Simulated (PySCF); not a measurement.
# C₄H₉Al: core binding energies at several levels of theory

How much do the core binding energies of C₄H₉Al (`[CH3][AlH][CH]1CC1`) depend on the level of theory, and what does each level cost?

The runs use PySCF 2.14.0, with density-fitted response routines of our own; the level of theory stands in each step. All values are computed, except where a source is named. Atoms are numbered from 0 throughout.

**1. The starting structure**

14 atoms, charge 0, multiplicity 1; geometry from: GFN2-xTB. The atoms were then displaced at random by about 0.01 Å, so the start is not that level's minimum.

Bonds of the start (Å): C0–Al1 2.02, Al1–C2 2.00, C2–C3 1.48, C3–C4 1.48, C4–C2 1.50, C0–H5 1.11, C0–H6 1.07, C0–H7 1.09, Al1–H8 1.57, C2–H9 1.08, C3–H10 1.07, C3–H11 1.09, C4–H12 1.09, C4–H13 1.09.

**2. Geometry optimisation at PBE0-D3(BJ)/def2-SVP**

What the job is given:

```
{"job": {"xc": "PBE0", "basis": "def2-SVP", "d3": "d3bj", "grid": 1, "shake": 0.01, "kind": "geom"}, "charge": 0, "multiplicity": 1}
C      2.825360    -0.237050     0.061100
Al     0.904110     0.357200     0.210240
C     -0.780000    -0.568040    -0.327980
C     -1.813660     0.417490    -0.727950
C     -1.919640    -0.240990     0.597260
H      3.481070     0.640680     0.207150
H      3.097790    -0.973480     0.794670
H      3.059120    -0.631080    -0.930620
H      0.569370     1.749420     0.855590
H     -0.854620    -1.543890    -0.787430
H     -1.599730     1.467460    -0.733190
H     -2.549240     0.127610    -1.481410
H     -1.736230     0.401290     1.460920
H     -2.690850    -0.981670     0.793890
```

Run with:

```bash
$ OMP_NUM_THREADS=1 python probes_run.py task.json out
```

One launch serves the whole session: the jobs run in the order shown.

Standard output:

```text
step   0  E = -399.73883063  max force = 0.032714
step   1  E = -399.74465471  max force = 0.005005
step   2  E = -399.74533434  max force = 0.002633
step   3  E = -399.74551558  max force = 0.001735
step   4  E = -399.74554544  max force = 0.001060
step   5  E = -399.74555127  max force = 0.000441
optimisation converged
```

It took 23 s on 1 thread of Arm Neoverse V2, shared host; peak memory 0.51 GiB.

The steps of the relaxation:

| step | energy from step 0 (eV) | largest force component (eV/Å) |
| --- | --- | --- |
| 0 | 0.0000 | 1.6822 |
| 1 | -0.1585 | 0.2574 |
| 2 | -0.1770 | 0.1354 |
| 3 | -0.1819 | 0.0892 |
| 4 | -0.1827 | 0.0545 |
| 5 | -0.1829 | 0.0227 |

Close pairs (by a distance rule), those that changed most:

| bond | before (Å) | after (Å) | change (Å) |
| --- | --- | --- | --- |
| C0–Al1 | 2.017 | 1.958 | -0.058 |
| Al1–C2 | 1.995 | 1.940 | -0.055 |
| C2–C3 | 1.483 | 1.523 | +0.040 |
| C0–H6 | 1.075 | 1.105 | +0.030 |
| Al1–H8 | 1.571 | 1.599 | +0.028 |
| C3–H10 | 1.072 | 1.095 | +0.024 |
| C2–C4 | 1.504 | 1.523 | +0.019 |
| C2–H9 | 1.081 | 1.097 | +0.016 |

The final coordinates are the input of the step that follows.

| at the end point | value |
| --- | --- |
| point group (found at 0.08 Å tolerance) | C1 |
| rotational constants (GHz, main isotopes) | 11.336, 1.816, 1.802 |
| dipole moment (D) | 0.84 |

**3. Core holes by ΔSCF: SCAN, X2C**

What the job is given:

```
{"job": {"kind": "xps"}, "charge": 0, "multiplicity": 1}
C      2.735096    -0.284937     0.019137
Al     0.962195     0.502009     0.288319
C     -0.674945    -0.397047    -0.237155
C     -1.861246     0.420049    -0.733189
C     -1.935666    -0.226140     0.600464
H      3.553587     0.442629     0.135576
H      2.912239    -1.093404     0.751122
H      2.827177    -0.747814    -0.977963
H      0.780167     1.933415     0.977449
H     -0.597347    -1.383526    -0.711339
H     -1.769622     1.510744    -0.778388
H     -2.457648    -0.002866    -1.547030
H     -1.896820     0.412271     1.489729
H     -2.584547    -1.099353     0.715903
```

Level: delta-SCF UKS SCAN, pcX-2 on the ionised atom, pcseg-1 elsewhere, spin-free X2C.

Standard output:

```text
ground state, core basis on atom 0 (C), 150 functions
  cycle   1  E = -400.46055944  |g| = 6.25e-01
  cycle   2  E = -400.34710661  |g| = 8.84e-01
  cycle   3  E = -400.56720340  |g| = 6.00e-02
  cycle   4  E = -400.56807719  |g| = 2.80e-02
  cycle   5  E = -400.56825028  |g| = 1.08e-02
  cycle   6  E = -400.56828200  |g| = 2.12e-03
  cycle   7  E = -400.56828413  |g| = 7.62e-04
  cycle   8  E = -400.56828567  |g| = 2.55e-04
  E(ground) = -400.60731069 Eh
hole in C 1s of atom 0
  cycle   1  E = -389.35578368  |g| = 1.50e+00
  cycle   2  E = -388.82875573  |g| = 1.70e+00
  cycle   3  E = -389.88470616  |g| = 3.10e-01
  cycle   4  E = -389.91111093  |g| = 1.63e-01
  cycle   5  E = -389.92543143  |g| = 4.28e-02
  cycle   6  E = -389.92634707  |g| = 7.09e-03
  cycle   7  E = -389.92636196  |g| = 5.73e-03
  cycle   8  E = -389.92638014  |g| = 1.56e-03
  cycle   9  E = -389.92638161  |g| = 5.65e-04
  cycle  10  E = -389.92638227  |g| = 1.55e-04
  E(ion) = -389.96482994 Eh   <S^2> = 0.7671   hole on atom = 1.000   binding energy = 289.597 eV
ground state, core basis on atom 1 (Al), 161 functions
  cycle   1  E = -400.63874100  |g| = 2.40e-01
  cycle   2  E = -400.63880611  |g| = 3.94e-02
  cycle   3  E = -400.63878290  |g| = 2.98e-02
  cycle   4  E = -400.63893290  |g| = 9.10e-03
  cycle   5  E = -400.63895407  |g| = 5.17e-04
  cycle   6  E = -400.63895576  |g| = 1.86e-04
  E(ground) = -400.64163904 Eh
hole in Al 1s of atom 1
  cycle   1  E = -342.07595677  |g| = 3.97e+00
  cycle   2  E = -341.81405434  |g| = 2.16e+00
  cycle   3  E = -342.57119990  |g| = 8.73e-01
  cycle   4  E = -343.02042519  |g| = 3.30e-01
  cycle   5  E = -343.07130678  |g| = 1.13e-01
  cycle   6  E = -343.07809562  |g| = 3.76e-02
  cycle   7  E = -343.07883366  |g| = 1.55e-02
  cycle   8  E = -343.07896426  |g| = 2.29e-03
  cycle   9  E = -343.07896665  |g| = 8.77e-04
  cycle  10  E = -343.07896739  |g| = 5.14e-04
  cycle  11  E = -343.07896669  |g| = 1.04e-04
  E(ion) = -343.08533393 Eh   <S^2> = 0.7522   hole on atom = 1.000   binding energy = 1566.187 eV
hole in Al 2p of atom 1
  cycle   1  E = -397.40931736  |g| = 1.07e+00
  cycle   2  E = -397.11154613  |g| = 1.09e+00
  cycle   3  E = -397.57364950  |g| = 4.12e-01
  cycle   4  E = -397.68203413  |g| = 1.04e-01
  cycle   5  E = -397.68594495  |g| = 4.89e-02
  cycle   6  E = -397.68728535  |g| = 1.90e-02
  cycle   7  E = -397.68749438  |g| = 5.98e-03
  cycle   8  E = -397.68751270  |g| = 1.10e-03
  cycle   9  E = -397.68751273  |g| = 2.74e-04
  E(ion) = -397.69697172 Eh   <S^2> = 0.7529   hole on atom = 1.003   binding energy = 80.128 eV
  2p3/2 = 79.624 eV   2p1/2 = 80.223 eV
ground state, core basis on atom 2 (C), 150 functions
  cycle   1  E = -400.57003911  |g| = 5.82e-02
  cycle   2  E = -400.57004381  |g| = 1.64e-02
  cycle   3  E = -400.57002374  |g| = 1.85e-02
  cycle   4  E = -400.57010905  |g| = 2.39e-03
  cycle   5  E = -400.57011113  |g| = 3.95e-04
  E(ground) = -400.60969851 Eh
hole in C 1s of atom 2
  cycle   1  E = -389.34380250  |g| = 1.52e+00
  cycle   2  E = -388.45906150  |g| = 1.96e+00
  cycle   3  E = -389.86927448  |g| = 3.71e-01
  cycle   4  E = -389.91986003  |g| = 1.38e-01
  cycle   5  E = -389.92816999  |g| = 4.93e-02
  cycle   6  E = -389.92939136  |g| = 7.57e-03
  cycle   7  E = -389.92942559  |g| = 4.24e-03
  cycle   8  E = -389.92943575  |g| = 2.03e-03
  cycle   9  E = -389.92944053  |g| = 8.31e-04
  cycle  10  E = -389.92944033  |g| = 2.11e-04
  E(ion) = -389.96771028 Eh   <S^2> = 0.7712   hole on atom = 1.000   binding energy = 289.583 eV
ground state, core basis on atom 3 (C), 150 functions
  cycle   1  E = -400.56923211  |g| = 5.68e-02
  cycle   2  E = -400.56918801  |g| = 1.89e-02
  cycle   3  E = -400.56913635  |g| = 2.35e-02
  cycle   4  E = -400.56927848  |g| = 7.52e-04
  cycle   5  E = -400.56927638  |g| = 2.87e-04
  E(ground) = -400.60839585 Eh
hole in C 1s of atom 3
  cycle   1  E = -389.32213463  |g| = 1.51e+00
  cycle   2  E = -388.50809312  |g| = 1.92e+00
  cycle   3  E = -389.84203555  |g| = 3.51e-01
  cycle   4  E = -389.88908940  |g| = 1.09e-01
  cycle   5  E = -389.89373226  |g| = 4.60e-02
  cycle   6  E = -389.89484860  |g| = 9.19e-03
  cycle   7  E = -389.89490001  |g| = 3.47e-03
  cycle   8  E = -389.89490964  |g| = 1.88e-03
  cycle   9  E = -389.89491321  |g| = 1.14e-03
  cycle  10  E = -389.89491386  |g| = 1.94e-04
  E(ion) = -389.93274012 Eh   <S^2> = 0.7708   hole on atom = 1.000   binding energy = 290.499 eV
```

Wall time 23 s (1 thread of Arm Neoverse V2, shared host); peak memory 0.55 GiB.

Binding energies by hole, beside the orbital energy of the ground state; the difference holds orbital relaxation and, for a density functional, its self-interaction error:

| hole | stands for | environment | ΔSCF (eV; 2p as the shell's mean) | −ε (eV) | ⟨S²⟩ |
| --- | --- | --- | --- | --- | --- |
| C1s on C0 | C0 | methyl carbon bonded to Al | 289.60 | 272.7 | 0.767 |
| Al1s on Al1 | Al1 | aluminium bonded to 2 C, H | 1566.19 | 1517.5 | 0.752 |
| Al2p on Al1 | Al1 | aluminium bonded to 2 C, H | 79.82 | 70.1 | 0.753 |
| C1s on C2 | C2 | three-membered-ring carbon | 289.58 | 273.1 | 0.771 |
| C1s on C3 | C3, C4 | three-membered-ring carbon | 290.50 | 273.7 | 0.771 |

Each hole run stands for the others of its class of like atoms.

With the spin-orbit splitting: Al1 2p3/2 79.62, 2p1/2 80.22 eV. The table gives each 2p level as the mean over the whole 2p shell (two parts 2p3/2, one part 2p1/2), which differs a little from the single hole in the log.

**4. Core-electron binding energies: B3LYP, X2C**

Same as in step 3 but for these lines:

```diff
@@ -1,2 +1,2 @@
-{"job": {"kind": "xps"}, "charge": 0, "multiplicity": 1}
+{"job": {"kind": "xps", "xc": "B3LYP"}, "charge": 0, "multiplicity": 1}
 C      2.735096    -0.284937     0.019137
```

With the program's defaults for keys left out, this is: delta-SCF UKS B3LYP, pcX-2 on the ionised atom, pcseg-1 elsewhere, spin-free X2C.

Standard output:

```text
ground state, core basis on atom 0 (C), 150 functions
  cycle   1  E = -400.62778159  |g| = 5.29e-01
  cycle   2  E = -400.57622649  |g| = 6.85e-01
  cycle   3  E = -400.70398668  |g| = 3.75e-02
  cycle   4  E = -400.70430361  |g| = 1.88e-02
  cycle   5  E = -400.70438505  |g| = 6.32e-03
  cycle   6  E = -400.70439707  |g| = 5.14e-04
  cycle   7  E = -400.70439664  |g| = 1.87e-04
  E(ground) = -400.70445186 Eh
hole in C 1s of atom 0
  cycle   1  E = -389.49457289  |g| = 1.51e+00
  cycle   2  E = -389.07783269  |g| = 1.66e+00
  cycle   3  E = -390.03248293  |g| = 2.45e-01
  cycle   4  E = -390.05329550  |g| = 9.16e-02
  cycle   5  E = -390.05758501  |g| = 2.43e-02
  cycle   6  E = -390.05790205  |g| = 3.59e-03
  cycle   7  E = -390.05790879  |g| = 2.30e-03
  cycle   8  E = -390.05791265  |g| = 7.56e-04
  cycle   9  E = -390.05791310  |g| = 2.05e-04
  E(ion) = -390.05788131 Eh   <S^2> = 0.7597   hole on atom = 1.000   binding energy = 289.708 eV
ground state, core basis on atom 1 (Al), 161 functions
  cycle   1  E = -400.74784753  |g| = 1.36e-01
  cycle   2  E = -400.74792362  |g| = 2.73e-02
  cycle   3  E = -400.74795013  |g| = 1.53e-02
  cycle   4  E = -400.74797661  |g| = 4.35e-03
  cycle   5  E = -400.74798149  |g| = 2.64e-04
  E(ground) = -400.74806994 Eh
hole in Al 1s of atom 1
  cycle   1  E = -342.21154286  |g| = 4.02e+00
  cycle   2  E = -342.24163954  |g| = 2.05e+00
  cycle   3  E = -342.89936052  |g| = 7.31e-01
  cycle   4  E = -343.17154711  |g| = 3.23e-01
  cycle   5  E = -343.22598361  |g| = 8.70e-02
  cycle   6  E = -343.23001087  |g| = 2.66e-02
  cycle   7  E = -343.23036641  |g| = 9.00e-03
  cycle   8  E = -343.23041184  |g| = 1.13e-03
  cycle   9  E = -343.23041302  |g| = 4.41e-04
  E(ion) = -343.23045180 Eh   <S^2> = 0.7518   hole on atom = 1.000   binding energy = 1565.134 eV
hole in Al 2p of atom 1
  cycle   1  E = -397.52580167  |g| = 1.08e+00
  cycle   2  E = -397.44629466  |g| = 9.33e-01
  cycle   3  E = -397.74847727  |g| = 2.90e-01
  cycle   4  E = -397.79837840  |g| = 8.21e-02
  cycle   5  E = -397.80141186  |g| = 2.95e-02
  cycle   6  E = -397.80191605  |g| = 9.22e-03
  cycle   7  E = -397.80196247  |g| = 1.28e-03
  cycle   8  E = -397.80196402  |g| = 3.77e-04
  E(ion) = -397.80201587 Eh   <S^2> = 0.7522   hole on atom = 1.003   binding energy = 80.166 eV
  2p3/2 = 79.848 eV   2p1/2 = 80.318 eV
ground state, core basis on atom 2 (C), 150 functions
  cycle   1  E = -400.70565221  |g| = 4.39e-02
  cycle   2  E = -400.70561495  |g| = 2.18e-02
  cycle   3  E = -400.70565851  |g| = 1.80e-02
  cycle   4  E = -400.70573998  |g| = 1.50e-03
  cycle   5  E = -400.70574091  |g| = 1.62e-04
  E(ground) = -400.70590012 Eh
hole in C 1s of atom 2
  cycle   1  E = -389.48354579  |g| = 1.52e+00
  cycle   2  E = -388.75185687  |g| = 1.90e+00
  cycle   3  E = -390.02312094  |g| = 2.97e-01
  cycle   4  E = -390.05617189  |g| = 1.01e-01
  cycle   5  E = -390.06078648  |g| = 3.06e-02
  cycle   6  E = -390.06126515  |g| = 3.51e-03
  cycle   7  E = -390.06127195  |g| = 2.23e-03
  cycle   8  E = -390.06127512  |g| = 7.71e-04
  cycle   9  E = -390.06127624  |g| = 1.90e-04
  E(ion) = -390.06141670 Eh   <S^2> = 0.7610   hole on atom = 1.000   binding energy = 289.651 eV
ground state, core basis on atom 3 (C), 150 functions
  cycle   1  E = -400.70508148  |g| = 4.41e-02
  cycle   2  E = -400.70502341  |g| = 2.38e-02
  cycle   3  E = -400.70508450  |g| = 1.71e-02
  cycle   4  E = -400.70515621  |g| = 9.04e-04
  cycle   5  E = -400.70515812  |g| = 2.98e-04
  E(ground) = -400.70515676 Eh
hole in C 1s of atom 3
  cycle   1  E = -389.46095529  |g| = 1.52e+00
  cycle   2  E = -388.83861216  |g| = 1.83e+00
  cycle   3  E = -389.99321499  |g| = 2.79e-01
  cycle   4  E = -390.02325487  |g| = 7.57e-02
  cycle   5  E = -390.02568423  |g| = 2.88e-02
  cycle   6  E = -390.02611751  |g| = 3.76e-03
  cycle   7  E = -390.02612635  |g| = 1.82e-03
  cycle   8  E = -390.02612947  |g| = 1.02e-03
  cycle   9  E = -390.02612991  |g| = 2.42e-04
  E(ion) = -390.02621165 Eh   <S^2> = 0.7607   hole on atom = 1.000   binding energy = 290.589 eV
```

Run time: 27 s. Hardware: 1 thread of Arm Neoverse V2, shared host; peak memory 0.62 GiB.

The holes in one table. −ε is the ground-state orbital energy:

| hole | stands for | environment | ΔSCF (eV; 2p as the shell's mean) | −ε (eV) | ⟨S²⟩ |
| --- | --- | --- | --- | --- | --- |
| C1s on C0 | C0 | methyl carbon bonded to Al | 289.71 | 276.1 | 0.760 |
| Al1s on Al1 | Al1 | aluminium bonded to 2 C, H | 1565.13 | 1526.7 | 0.752 |
| Al2p on Al1 | Al1 | aluminium bonded to 2 C, H | 80.00 | 72.3 | 0.752 |
| C1s on C2 | C2 | three-membered-ring carbon | 289.65 | 276.5 | 0.761 |
| C1s on C3 | C3, C4 | three-membered-ring carbon | 290.59 | 277.1 | 0.761 |

Each hole run stands for the others of its class of like atoms.

With the spin-orbit splitting: Al1 2p3/2 79.85, 2p1/2 80.32 eV. The table gives each 2p level as the mean over the whole 2p shell (two parts 2p3/2, one part 2p1/2), which differs a little from the single hole in the log.

**5. X-ray photoelectron lines: PBE0, X2C**

Same as in step 4 but for these lines:

```diff
@@ -1,2 +1,2 @@
-{"job": {"kind": "xps", "xc": "B3LYP"}, "charge": 0, "multiplicity": 1}
+{"job": {"kind": "xps", "xc": "PBE0"}, "charge": 0, "multiplicity": 1}
 C      2.735096    -0.284937     0.019137
```

Method: delta-SCF UKS PBE0, pcX-2 on the ionised atom, pcseg-1 elsewhere, spin-free X2C.

Standard output:

```text
ground state, core basis on atom 0 (C), 150 functions
  cycle   1  E = -400.30352088  |g| = 4.57e-01
  cycle   2  E = -400.28309628  |g| = 5.37e-01
  cycle   3  E = -400.36043249  |g| = 2.93e-02
  cycle   4  E = -400.36061557  |g| = 1.48e-02
  cycle   5  E = -400.36066788  |g| = 4.71e-03
  cycle   6  E = -400.36067532  |g| = 3.82e-04
  E(ground) = -400.36070277 Eh
hole in C 1s of atom 0
  cycle   1  E = -389.17062638  |g| = 1.51e+00
  cycle   2  E = -388.88739549  |g| = 1.54e+00
  cycle   3  E = -389.71199009  |g| = 2.29e-01
  cycle   4  E = -389.73138676  |g| = 7.04e-02
  cycle   5  E = -389.73386047  |g| = 2.06e-02
  cycle   6  E = -389.73409141  |g| = 3.08e-03
  cycle   7  E = -389.73410051  |g| = 1.93e-03
  cycle   8  E = -389.73410259  |g| = 8.61e-04
  cycle   9  E = -389.73410433  |g| = 1.95e-04
  E(ion) = -389.73405639 Eh   <S^2> = 0.7628   hole on atom = 1.000   binding energy = 289.166 eV
ground state, core basis on atom 1 (Al), 161 functions
  cycle   1  E = -400.40428409  |g| = 1.76e-01
  cycle   2  E = -400.40432664  |g| = 2.09e-02
  cycle   3  E = -400.40432148  |g| = 1.77e-02
  cycle   4  E = -400.40438427  |g| = 3.62e-03
  cycle   5  E = -400.40438703  |g| = 2.90e-04
  E(ground) = -400.40448845 Eh
hole in Al 1s of atom 1
  cycle   1  E = -341.89794176  |g| = 4.02e+00
  cycle   2  E = -342.16995051  |g| = 1.87e+00
  cycle   3  E = -342.69771261  |g| = 6.02e-01
  cycle   4  E = -342.87575916  |g| = 2.70e-01
  cycle   5  E = -342.91493708  |g| = 6.39e-02
  cycle   6  E = -342.91710552  |g| = 1.88e-02
  cycle   7  E = -342.91728553  |g| = 6.47e-03
  cycle   8  E = -342.91730943  |g| = 9.14e-04
  cycle   9  E = -342.91730986  |g| = 3.80e-04
  E(ion) = -342.91736774 Eh   <S^2> = 0.7519   hole on atom = 1.000   binding energy = 1564.304 eV
hole in Al 2p of atom 1
  cycle   1  E = -397.19409532  |g| = 1.07e+00
  cycle   2  E = -397.20422607  |g| = 8.27e-01
  cycle   3  E = -397.43477923  |g| = 2.35e-01
  cycle   4  E = -397.46696752  |g| = 6.88e-02
  cycle   5  E = -397.46916360  |g| = 2.29e-02
  cycle   6  E = -397.46946569  |g| = 6.47e-03
  cycle   7  E = -397.46948790  |g| = 1.09e-03
  cycle   8  E = -397.46948892  |g| = 3.25e-04
  E(ion) = -397.46955363 Eh   <S^2> = 0.7528   hole on atom = 1.003   binding energy = 79.864 eV
  2p3/2 = 79.545 eV   2p1/2 = 80.013 eV
ground state, core basis on atom 2 (C), 150 functions
  cycle   1  E = -400.36294081  |g| = 5.97e-02
  cycle   2  E = -400.36292639  |g| = 1.94e-02
  cycle   3  E = -400.36292438  |g| = 1.98e-02
  cycle   4  E = -400.36302403  |g| = 1.18e-03
  cycle   5  E = -400.36302423  |g| = 1.68e-04
  E(ground) = -400.36317389 Eh
hole in C 1s of atom 2
  cycle   1  E = -389.15863765  |g| = 1.52e+00
  cycle   2  E = -388.58504044  |g| = 1.77e+00
  cycle   3  E = -389.70007746  |g| = 2.86e-01
  cycle   4  E = -389.73198720  |g| = 8.78e-02
  cycle   5  E = -389.73544949  |g| = 2.59e-02
  cycle   6  E = -389.73579463  |g| = 3.09e-03
  cycle   7  E = -389.73580365  |g| = 1.71e-03
  cycle   8  E = -389.73580693  |g| = 9.41e-04
  cycle   9  E = -389.73580708  |g| = 2.06e-04
  E(ion) = -389.73593688 Eh   <S^2> = 0.7647   hole on atom = 1.000   binding energy = 289.182 eV
ground state, core basis on atom 3 (C), 150 functions
  cycle   1  E = -400.36188554  |g| = 6.00e-02
  cycle   2  E = -400.36183373  |g| = 2.42e-02
  cycle   3  E = -400.36186125  |g| = 2.14e-02
  cycle   4  E = -400.36197361  |g| = 7.56e-04
  cycle   5  E = -400.36197463  |g| = 2.26e-04
  E(ground) = -400.36194726 Eh
hole in C 1s of atom 3
  cycle   1  E = -389.13820462  |g| = 1.52e+00
  cycle   2  E = -388.66685304  |g| = 1.70e+00
  cycle   3  E = -389.67112400  |g| = 2.70e-01
  cycle   4  E = -389.69974918  |g| = 6.75e-02
  cycle   5  E = -389.70172904  |g| = 2.46e-02
  cycle   6  E = -389.70204650  |g| = 3.78e-03
  cycle   7  E = -389.70205703  |g| = 1.95e-03
  cycle   8  E = -389.70206030  |g| = 1.07e-03
  cycle   9  E = -389.70206200  |g| = 2.37e-04
  E(ion) = -389.70211264 Eh   <S^2> = 0.7643   hole on atom = 1.000   binding energy = 290.069 eV
```

It took 26 s on 1 thread of Arm Neoverse V2, shared host; peak memory 0.61 GiB.

Binding energies by hole, beside the orbital energy of the ground state; the difference holds orbital relaxation and, for a density functional, its self-interaction error:

| hole | stands for | environment | ΔSCF (eV; 2p as the shell's mean) | −ε (eV) | ⟨S²⟩ |
| --- | --- | --- | --- | --- | --- |
| C1s on C0 | C0 | methyl carbon bonded to Al | 289.17 | 277.5 | 0.763 |
| Al1s on Al1 | Al1 | aluminium bonded to 2 C, H | 1564.30 | 1530.1 | 0.752 |
| Al2p on Al1 | Al1 | aluminium bonded to 2 C, H | 79.70 | 72.9 | 0.753 |
| C1s on C2 | C2 | three-membered-ring carbon | 289.18 | 277.9 | 0.765 |
| C1s on C3 | C3, C4 | three-membered-ring carbon | 290.07 | 278.4 | 0.764 |

Each hole run stands for the others of its class of like atoms.

With the spin-orbit splitting: Al1 2p3/2 79.55, 2p1/2 80.01 eV. The table gives each 2p level as the mean over the whole 2p shell (two parts 2p3/2, one part 2p1/2), which differs a little from the single hole in the log.

(Continued in part 2 of 3.)
